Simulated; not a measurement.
**Si3B: one candidate structure**

Aim: relax Si3B from this start, A15 type (Pm-3n, No. 223), and see where it ends.

Program: an electronic-structure code. Level of theory: DFT PBE, scalar-relativistic, plane waves, PAW. These are calculated values, not measurements.

## 1. Starting point

Symmetry: Pm-3n, No. 223, cubic system. The conventional cell has a = 4.733 Å, b = 4.733 Å, c = 4.733 Å, α = 90.00°, β = 90.00°, γ = 90.00°. Around Si (site symmetry -4m2) lie 2 Si at 2.37 Å and 4 B at 2.65 Å. B (site symmetry m-3) has 12 Si at 2.65 Å as nearest neighbours.

Structure file:

```cif
data_structure
_symmetry_space_group_name_H-M 'P 1'
_symmetry_Int_Tables_number 1
_cell_length_a 4.7328
_cell_length_b 4.7328
_cell_length_c 4.7328
_cell_angle_alpha 90.000
_cell_angle_beta 90.000
_cell_angle_gamma 90.000
_cell_volume 106.01
loop_
_atom_site_label
_atom_site_type_symbol
_atom_site_fract_x
_atom_site_fract_y
_atom_site_fract_z
_atom_site_occupancy
Si1 Si 0.00000 0.50000 0.25000 1
Si2 Si 0.00000 0.50000 0.75000 1
Si3 Si 0.25000 0.00000 0.50000 1
Si4 Si 0.75000 0.00000 0.50000 1
Si5 Si 0.50000 0.75000 0.00000 1
Si6 Si 0.50000 0.25000 0.00000 1
B1 B 0.00000 0.00000 0.00000 1
B2 B 0.50000 0.50000 0.50000 1
```

## 2. Quick check of gap, pressure and forces

Contents of input.yaml:

```yaml
crystal:
  lattice:
    - [4.7327995352, 0.0, 0.0]
    - [0.0, 4.7327995352, 0.0]
    - [0.0, 0.0, 4.7327995352]
  atoms:
    - { symbol: Si, position: [0.0, 0.5, 0.25] }
    - { symbol: Si, position: [0.0, 0.5, 0.75] }
    - { symbol: Si, position: [0.25, 0.0, 0.5] }
    - { symbol: Si, position: [0.75, 0.0, 0.5] }
    - { symbol: Si, position: [0.5, 0.75, 0.0] }
    - { symbol: Si, position: [0.5, 0.25, 0.0] }
    - { symbol: B, position: [0.0, 0.0, 0.0] }
    - { symbol: B, position: [0.5, 0.5, 0.5] }
basis:
  ecutwfc: 420
kpoints:
  mp_grid: { grid: [4, 4, 4] }
hamiltonian:
  xc: pbe
scf:
  occupations: { method: gaussian, width: 0.1 }
  lower_state_search: "off"
output:
  forces: true
  stress: true
  eigenvalues: true
```

Launch:

```bash
dft run input.yaml --threads 1 --pin off --max-ram 2560MiB --backend cpu --events-out ev --progress --plain --runs-dir out
```

What it wrote, shortened:

```text
Warning: RAYON_NUM_THREADS=1 ignored (pool sized by the plan → 1); use --threads N
[...]
Pseudopotentials: kind: paw
Pseudopotential: Si, paw, valence charge 4, recommended cutoff 420 eV (normal), Si.paw
Pseudopotential: B, paw, valence charge 3, recommended cutoff 420 eV (normal), B.paw
Functional definition: PBE
[...]
Crystal: 8 atoms, lattice volume = 106.012 Å³
Basis set: ecut = 420 eV, 2103 PW (Γ), exchange–correlation on 64×64×64 points (8 copies of the dense FFT grid, shifted against one another)
Bands: 23, of which v1, the nominal top of the filled ones, is band 15 counted from 1 (14 counted from 0)
Symmetry: 48 space group operations
Space group: Pm-3n (ITA 223), of the structure as read, at distance tolerance 4.7e-5 Å
[...]
Fermi energy:    10.074099 eV
[...]
--- Forces (eV/Å), atoms counted from 1 ---
  atom   1  Si     0.00000000     0.00000000     0.00000000
  atom   2  Si     0.00000000     0.00000000     0.00000000
  atom   3  Si    -0.00000000     0.00000000     0.00000000
  atom   4  Si    -0.00000000    -0.00000000     0.00000000
  atom   5  Si    -0.00000000    -0.00000000     0.00000000
  atom   6  Si     0.00000000    -0.00000000     0.00000000
  atom   7  B      0.00000000     0.00000000     0.00000000
  atom   8  B      0.00000000    -0.00000000    -0.00000000
[...]
--- Stress (GPa, compression-positive) ---
       -4.027789       0.000000       0.000000
        0.000000      -4.027789       0.000000
        0.000000       0.000000      -4.027789
  P = ⅓ Tr σ = -4.0278 GPa (-40.278 kbar)
--- Band table (eV; the first three rows and the last of 10) ---
[... band rows left out ...]
[...]
```

It took 1.8 s on 1 thread of Arm Neoverse V1, shared host; peak memory 0.31 GiB.

From the probe: pressure -4.0 GPa, largest force 0.00 eV/Å, gap on this mesh none (metal). Stress or forces are large, so a loose relaxation on a coarse mesh comes first.

## 3. Rough relaxation on the coarse mesh

input.yaml: that of step 2 with these lines changed.

```diff
@@ -27 +27,6 @@
   eigenvalues: true
+relax:
+  adjacent_minimum: "off"
+  f_tol: 0.04
+  max_steps: 70
+  cell: { stress_tol: 0.4 }
```

Launch:

```bash
dft run input.yaml --threads 1 --pin off --max-ram 2560MiB --backend cpu --events-out ev --progress --plain --runs-dir out
```

What it wrote:

```text
Warning: RAYON_NUM_THREADS=1 ignored (pool sized by the plan → 1); use --threads N
Engine: dft, aarch64-unknown-linux-gnu
Pseudopotentials: kind: paw
Pseudopotential: Si, paw, valence charge 4, recommended cutoff 420 eV (normal), Si.paw
Pseudopotential: B, paw, valence charge 3, recommended cutoff 420 eV (normal), B.paw
Functional definition: PBE
  parameter kappa = 0.804
  parameter beta = 0.06672455060314922
  exchange = pbe_x(kappa = kappa, mu = beta*pi^2/3)
  correlation = pbe_c(beta = beta)
Crystal: 8 atoms, lattice volume = 106.012 Å³
Basis set: ecut = 420 eV, 2103 PW (Γ), exchange–correlation on 64×64×64 points (8 copies of the dense FFT grid, shifted against one another)
Bands: 23, of which v1, the nominal top of the filled ones, is band 15 counted from 1 (14 counted from 0)
Symmetry: 48 space group operations
Space group: Pm-3n (ITA 223), of the structure as read, at distance tolerance 4.7e-5 Å
k-points: 10 of 64
Non-local potential: Si, projectors of the file, l = 0: 2, l = 1: 2, l = 2: 2
Non-local potential: B, projectors of the file, l = 0: 2, l = 1: 2, l = 2: 1
PAW form: soft (Blöchl's): semilocal exchange-correlation on the pseudo side does not see the compensation charge
PAW one-centre angular grid: Si, 110 points (default); XC on 64 Gauss nodes
PAW one-centre angular grid: B, 110 points (default); XC on 64 Gauss nodes
Initial density: superposition of atomic densities (neutral atoms: chi_scale 0, normalization atom), corrected by the library's trained network
Initial wavefunctions: pseudopotential atomic-orbital guess
Functional: x = pbe(κ = 0.804, μ = 0.2195149727645171), c = pbe(β = 0.06672455060314922)
SCF iter   1: F=—  HF=-4117.981854 eV  |F-HF|=—  |Δ(HF+E_count)|=         —  Δρ=3.76e-3  dr2=2.37e-2  ethr=1.77e-3  ⟨swp⟩=6.1  Hψ=1208  notcnv=0
preconditioner: auto → Kerker (q_TF=auto, 2.211 Å⁻¹)  [metal: Δε(μ)=0.108 eV  Ē_g=7.951 eV  σ=0.100 eV  W_gap=0.44  n_scr=18 (ndim 8)  ℏωp=19.8 eV  f_vac=0.000  D(μ)=5.16/eV (n_scr^D=56)]
SCF iter   2: F=—  HF=-4117.977115 eV  |F-HF|=—  |Δ(HF+E_count)|=   4.74e-3  Δρ=1.65e-3  dr2=3.73e-3  ethr=7.89e-5  ⟨swp⟩=1.0  Hψ=310  notcnv=0
SCF iter   3: F=—  HF=-4117.976411 eV  |F-HF|=—  |Δ(HF+E_count)|=   7.04e-4  Δρ=3.87e-4  dr2=1.49e-4  ethr=1.24e-5  ⟨swp⟩=2.2  Hψ=280  notcnv=0
SCF iter   4: F=—  HF=-4117.976393 eV  |F-HF|=—  |Δ(HF+E_count)|=   1.75e-5  Δρ=4.14e-5  dr2=1.26e-6  ethr=4.95e-7  ⟨swp⟩=2.6  Hψ=369  notcnv=0
SCF iter   5: F=—  HF=-4117.976543 eV  |F-HF|=—  |Δ(HF+E_count)|=   1.49e-4  Δρ=1.04e-5  dr2=6.79e-8  ethr=3.33e-10  ⟨swp⟩=7.9  Hψ=1218  notcnv=0
SCF iter   6: F=-4117.976543 eV  HF=-4117.976543 eV  |F-HF|=1.03e-10  |Δ(HF+E_count)|=   6.84e-9  Δρ=6.17e-7  dr2=3.22e-10  ethr=2.26e-10  ⟨swp⟩=1.9  Hψ=660  notcnv=0
SCF 1 converged in 6 iterations: F = -4117.976543 eV  dr2 = 3.22e-10
relax step   1: F+E_penalty+E_count = -4117.97654289 eV  Δ(F+E_penalty+E_count) = +0.000e0 eV  max|allowed force component| = 1.315e-17 eV/Å  Δτ_max = 0.0000 Å  P = -4.028 GPa  Ω = 106.012 Å³  (6 SCF iters, dr2 threshold 1.00e-7 eV, accepted)
Crystal: 8 atoms, lattice volume = 102.570 Å³
Basis set: ecut = 420 eV, 2007 PW (Γ), exchange–correlation on 64×64×64 points (8 copies of the dense FFT grid, shifted against one another)
Initial density: handed on by an earlier stage of this run
Initial wavefunctions: those handed on with the density
iter 1 solved again at ethr=5.08e-6 eV; its pass at ethr=3.10e-3 eV (dr2=1.53e-3 eV) is discarded
SCF iter   1: F=—  HF=-4118.036083 eV  |F-HF|=—  |Δ(HF+E_count)|=         —  Δρ=1.23e-3  dr2=1.56e-3  ethr=5.08e-6  ⟨swp⟩=2.3  Hψ=1405  notcnv=0
preconditioner: auto → Resta (q_TF=auto, 2.223 Å⁻¹)  ε∞=7.2  [insulator: Δε(μ)=0.328 eV  Ē_g=8.095 eV  σ=0.100 eV  W_gap=0.57  n_scr=18 (ndim 8)  ℏωp=20.1 eV  f_vac=0.000  D(μ)=5.95/eV (n_scr^D=56)  ε∞_Penn≈7.2]
SCF iter   2: F=—  HF=-4118.035531 eV  |F-HF|=—  |Δ(HF+E_count)|=   5.52e-4  Δρ=6.92e-4  dr2=4.69e-4  ethr=5.08e-6  ⟨swp⟩=1.0  Hψ=230  notcnv=0
SCF iter   3: F=—  HF=-4118.035403 eV  |F-HF|=—  |Δ(HF+E_count)|=   1.28e-4  Δρ=7.51e-5  dr2=7.39e-6  ethr=1.56e-6  ⟨swp⟩=2.0  Hψ=373  notcnv=0
SCF iter   4: F=-4118.035400 eV  HF=-4118.035400 eV  |F-HF|=1.70e-7  |Δ(HF+E_count)|=   2.39e-6  Δρ=1.89e-5  dr2=3.02e-7  ethr=2.67e-9  ⟨swp⟩=5.9  Hψ=1115  notcnv=0
SCF 2 converged in 4 iterations: F = -4118.035400 eV  dr2 = 3.02e-7
relax step   2: F+E_penalty+E_count = -4118.03539996 eV  Δ(F+E_penalty+E_count) = -5.886e-2 eV  max|allowed force component| = 2.848e-17 eV/Å  Δτ_max = 0.0000 Å  P = -1.318 GPa  Ω = 102.570 Å³  energy of the carried Pulay correction = +1.070e-3 eV  (4 SCF iters, dr2 threshold 8.00e-7 eV, accepted)
Crystal: 8 atoms, lattice volume = 100.976 Å³
Basis set: ecut = 420 eV, 1935 PW (Γ), exchange–correlation on 64×64×64 points (8 copies of the dense FFT grid, shifted against one another)
iter 1 solved again at ethr=8.57e-7 eV; its pass at ethr=3.10e-3 eV (dr2=2.57e-4 eV) is discarded
SCF iter   1: F=—  HF=-4118.042395 eV  |F-HF|=—  |Δ(HF+E_count)|=         —  Δρ=5.39e-4  dr2=2.78e-4  ethr=8.57e-7  ⟨swp⟩=2.5  Hψ=1358  notcnv=0
preconditioner: auto → Kerker (q_TF=auto, 2.229 Å⁻¹)  [metal: Δε(μ)=0.032 eV  Ē_g=8.190 eV  σ=0.100 eV  W_gap=0.17  n_scr=18 (ndim 8)  ℏωp=20.2 eV  f_vac=0.000  D(μ)=5.98/eV (n_scr^D=56)]
SCF iter   2: F=—  HF=-4118.042356 eV  |F-HF|=—  |Δ(HF+E_count)|=   3.93e-5  Δρ=3.26e-4  dr2=9.91e-5  ethr=8.57e-7  ⟨swp⟩=1.0  Hψ=230  notcnv=0
SCF iter   3: F=—  HF=-4118.042308 eV  |F-HF|=—  |Δ(HF+E_count)|=   4.76e-5  Δρ=3.43e-5  dr2=1.21e-6  ethr=3.30e-7  ⟨swp⟩=2.0  Hψ=373  notcnv=0
SCF iter   4: F=-4118.042307 eV  HF=-4118.042307 eV  |F-HF|=2.76e-8  |Δ(HF+E_count)|=   5.70e-7  Δρ=6.96e-6  dr2=4.10e-8  ethr=2.67e-9  ⟨swp⟩=5.0  Hψ=917  notcnv=0
SCF 3 converged in 4 iterations: F = -4118.042307 eV  dr2 = 4.10e-8
relax step   3: F+E_penalty+E_count = -4118.04230745 eV  Δ(F+E_penalty+E_count) = -6.907e-3 eV  max|allowed force component| = 3.903e-17 eV/Å  Δτ_max = 0.0000 Å  P = +0.051 GPa  Ω = 100.976 Å³  energy of the carried Pulay correction = +1.578e-3 eV  (4 SCF iters, dr2 threshold 8.00e-7 eV, accepted)
Initial wavefunctions: pseudopotential atomic-orbital guess (no wavefunctions were taken with the density)
iter 1 solved again at ethr=9.17e-8 eV; its pass at ethr=3.10e-3 eV (dr2=2.75e-5 eV) is discarded
SCF iter   1: F=—  HF=-4118.040814 eV  |F-HF|=—  |Δ(HF+E_count)|=         —  Δρ=4.46e-5  dr2=2.81e-7  ethr=9.17e-8  ⟨swp⟩=3.2  Hψ=1777  notcnv=0
preconditioner: auto → Kerker (q_TF=auto, 2.229 Å⁻¹)  [metal: Δε(μ)=0.033 eV  Ē_g=8.189 eV  σ=0.100 eV  W_gap=0.19  n_scr=18 (ndim 8)  ℏωp=20.2 eV  f_vac=0.000  D(μ)=5.96/eV (n_scr^D=56)]
SCF iter   2: F=—  HF=-4118.040875 eV  |F-HF|=—  |Δ(HF+E_count)|=   6.15e-5  Δρ=2.31e-5  dr2=5.80e-8  ethr=9.37e-10  ⟨swp⟩=2.0  Hψ=378  notcnv=0
SCF iter   3: F=-4118.040876 eV  HF=-4118.040876 eV  |F-HF|=7.09e-9  |Δ(HF+E_count)|=   4.77e-7  Δρ=3.46e-6  dr2=3.39e-9  ethr=1.71e-11  ⟨swp⟩=4.1  Hψ=988  notcnv=0
SCF 4 converged in 3 iterations: F = -4118.040876 eV  dr2 = 3.39e-9
relax step   4: F+E_penalty+E_count = -4118.04087557 eV  Δ(F+E_penalty+E_count) = +1.432e-3 eV  max|allowed force component| = 4.467e-17 eV/Å  Δτ_max = 0.0000 Å  P = +0.039 GPa  Ω = 100.976 Å³  stress off target by 3.86e-2 GPa  SCF on the basis re-selected at this cell (its energy is not comparable with the rows above)  (3 SCF iters)
basis re-selected at this cell: Δ(F+E_penalty+E_count) = +1.432e-3 eV, ΔP = -0.013 GPa vs the last step (what re-selecting the basis moved, of the pressure what is left beyond the Pulay correction that the steps carried, after the strain that the cell walked since its last selection, with what the two solves' SCF thresholds leave and, on support functions, any second-order correction that the steps lacked; it is no measure of the basis error at this ecutwfc). This SCF's stress stands 3.86e-2 GPa from its target on what of the cell is left free (relax.cell.stress_tol is 4.00e-1 GPa) and its largest allowed force component is 4.47e-17 eV/Å (relax.f_tol is 4.00e-2 eV/Å): within both
SCF converged after 3 iterations
Free energy (F): -4118.040876 eV
Harris-Foulkes:  -4118.040876 eV  (|F-HF|=7.09e-9)
Internal energy: -4118.011092 eV  (E = F + TS)
E sigma→0 (E₀):  -4118.025984 eV
Entropy (-TS):   -0.029783 eV (-3.723 meV/atom)
Fermi energy:    10.716912 eV
--- Per-component energies (eV) ---
  E_band       = 148.211391
  E_kinetic    = 331.937208
  E_local      = 2.155139  (includes V_loc(G=0)·N_el)
  E_nonlocal   = 179.044161
  E_hartree    = 5.951751
  E_xc         = -398.250262
  E_vxc        = -360.584496  (∫ρ·V_xc dr)
  E_paw        = -3229.530912  (= ΣΔE_a)
  E_vpaw       = -16.244253  (= ΣTr[D̂ρ^β])
  E_aug_tail   = 0.000037  (compensation charges beyond the density's cutoff)
  E_ewald      = -1009.318214
  E_smearing   = -0.029783  (= −TS)
  E_closure    = 0.000000  (closes the sum)
  Σ components = -4118.040876   (vs F -4118.040876, Δ=0.00e0)
--- Forces (eV/Å), atoms counted from 1 ---
  atom   1  Si     0.00000000     0.00000000     0.00000000
  atom   2  Si    -0.00000000    -0.00000000    -0.00000000
  atom   3  Si    -0.00000000    -0.00000000     0.00000000
  atom   4  Si     0.00000000     0.00000000    -0.00000000
  atom   5  Si     0.00000000    -0.00000000    -0.00000000
  atom   6  Si    -0.00000000     0.00000000     0.00000000
  atom   7  B     -0.00000000    -0.00000000     0.00000000
  atom   8  B      0.00000000    -0.00000000     0.00000000
  max |Σ_I F_I| component: 1.27e-17 eV/Å
--- Stress (GPa, compression-positive) ---
        0.038625       0.000000      -0.000000
        0.000000       0.038625       0.000000
       -0.000000       0.000000       0.038625
  P = ⅓ Tr σ = 0.0386 GPa (0.386 kbar)
--- Band table (eV; the first three rows and the last of 10) ---
  k-point 0: bands = ["-4.0357", "1.6972", "1.6972", "2.6268", "2.8787", "2.8787", "2.8787", "7.1045", "7.1045", "8.2135", "8.2135", "8.2135", "8.6632", "9.2078", "9.2078", "9.2078", "9.9505", "9.9505", "9.9505", "12.2108", "14.0981", "14.0981", "14.0981"]
  k-point 1: bands = ["-3.6291", "-0.4294", "2.1001", "2.7177", "3.2809", "3.2809", "5.2124", "5.5259", "6.0130", "6.4339", "6.4339", "8.0878", "9.1266", "9.1266", "10.3429", "10.7256", "11.2617", "11.7839", "12.1408", "12.1408", "12.9037", "12.9037", "13.4278"]
  k-point 2: bands = ["-2.4166", "-2.4166", "3.2923", "3.2923", "3.7901", "3.7901", "4.4347", "4.4347", "4.5278", "4.5278", "8.9608", "8.9608", "10.1264", "10.1264", "10.3314", "10.3314", "10.4185", "10.4185", "11.5140", "11.5140", "14.6232", "14.6232", "15.8515"]
  k-point 9: bands = ["0.6057", "0.6057", "0.6057", "0.6057", "0.6057", "0.6057", "1.4692", "1.4692", "12.3881", "12.3881", "12.3881", "12.3881", "12.3881", "12.3881", "12.8988", "12.8988", "12.8988", "12.8988", "12.8988", "12.8988", "13.5931", "13.5931", "13.5931"]
--- Relaxed structure (3 steps of the walk, 3 accepted, 1 SCFs on fresh bases) ---
  F+E_penalty+E_count = -4118.04087557 eV   max|allowed force component| = 4.467e-17 eV/Å   (the final SCF, on the basis selected at the relaxed cell)
  cell:  # Å, volume = 100.9759 Å³
    - [4.656639352923339, 3.5308715647099323e-34, -3.8518598887744713e-34]
    - [-1.6049416203226964e-34, 4.656639352923339, 0.0]
    - [-7.7037197775489426e-34, 0.0, 4.656639352923339]
  atoms:
    - { symbol: Si, position: [-7.608789964197955e-35, 0.5, 0.25] }
    - { symbol: Si, position: [-5.913237883039638e-35, 0.5, 0.75] }
    - { symbol: Si, position: [0.25, -1.4836080710135285e-35, 0.5] }
    - { symbol: Si, position: [0.75, 6.358320304343699e-36, 0.5] }
    - { symbol: Si, position: [0.5, 0.75, -1.8230496497610432e-35] }
    - { symbol: Si, position: [0.5, 0.25, -1.820400349634234e-35] }
    - { symbol: B, position: [9.346730847385229e-35, -2.3313841115926877e-35, 4.205763951310677e-37] }
    - { symbol: B, position: [0.5, 0.5, 0.5] }
```

It took 6.7 s on 1 thread of Arm Neoverse V1, shared host; peak memory 0.33 GiB.

Step by step:

| step | energy from step 1 (eV/cell) | largest force component (eV/Å) | pressure (GPa) | volume (Å³) |
| --- | --- | --- | --- | --- |
| 1 | 0.0000 | 0.0000 | -4.03 | 106.01 |
| 2 | -0.0589 | 0.0000 | -1.32 | 102.57 |
| 3 | -0.0658 | 0.0000 | 0.05 | 100.98 |
| 4 | -0.0643 | 0.0000 | 0.04 | 100.98 |

Step 1 is the start. Step 4 repeats the geometry before it on a plane-wave basis chosen anew for that cell, so its energy need not be comparable with the rows above.

|  | before | after | change |
| --- | --- | --- | --- |
| a (Å) | 4.733 | 4.657 | -1.6 % |
| b (Å) | 4.733 | 4.657 | -1.6 % |
| c (Å) | 4.733 | 4.657 | -1.6 % |
| volume (Å³/atom) | 13.25 | 12.62 | -4.8 % |
| shortest distance (Å) | 2.366 | 2.328 | -1.6 % |
| space group (0.01 Å) | Pm-3n | Pm-3n | same |

Forces and stress were held to the start's 48 operations: a distortion of lower symmetry was not tested.

(Continued in part 2 of 4.)
